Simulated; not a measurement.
# Sb: the cost of one run

Method: DFT PBE+D3(BJ), scalar-relativistic, plane waves, PAW.

**1. The structure to begin with**

The structure is trigonal, space group R-3m (No. 166). Conventional cell: a = 3.783 Å, b = 3.783 Å, c = 10.106 Å, α = 90.00°, β = 90.00°, γ = 120.00°. As (site symmetry 3m) is surrounded by 3 As at 2.54 Å.

Structure file:

```
CELL_PARAMETERS angstrom
1.89144 1.09202 3.36878
-1.89144 1.09202 3.36878
0.00000 -2.18405 3.36878
ATOMIC_POSITIONS crystal
As 0.23035 0.23035 0.23035
As 0.76965 0.76965 0.76965
```

This cell was relaxed beforehand with the same method: volume 20.87 Å³/atom, gap on the mesh none (metal).

(A quick probe on a coarse mesh, which set the mesh and smearing, is not shown.)

**3. Coarse relaxation (Sb, the other end member)**

input.yaml reads:

```yaml
crystal:
  lattice:
    - [2.0988332914, 1.2117619658, 3.7381590916]
    - [-2.0988332914, 1.2117619658, 3.7381590916]
    - [0.0, -2.4235239315, 3.7381590916]
  atoms:
    - { symbol: Sb, position: [0.2303455268, 0.2303455268, 0.2303455268] }
    - { symbol: Sb, position: [0.7696544732, 0.7696544732, 0.7696544732] }
basis:
  ecutwfc: 420
kpoints:
  mp_grid: { grid: [6, 6, 6] }
hamiltonian:
  xc: pbe
  dispersion: d3bj
scf:
  occupations: { method: gaussian, width: 0.1 }
output:
  forces: true
  stress: true
  eigenvalues: true
relax:
  adjacent_minimum: "off"
  f_tol: 0.05
  max_steps: 60
  cell: { stress_tol: 0.5 }
```

The run is started by

```
$ dft run input.yaml --threads 1 --pin off --max-ram 2560MiB --backend cpu --events-out ev --progress --plain --runs-dir out
```

What time and memory should one allow on 1 thread of AMD EPYC 7R43 (Zen 3), shared host?

About 12 s, with a peak of 0.4 GiB.
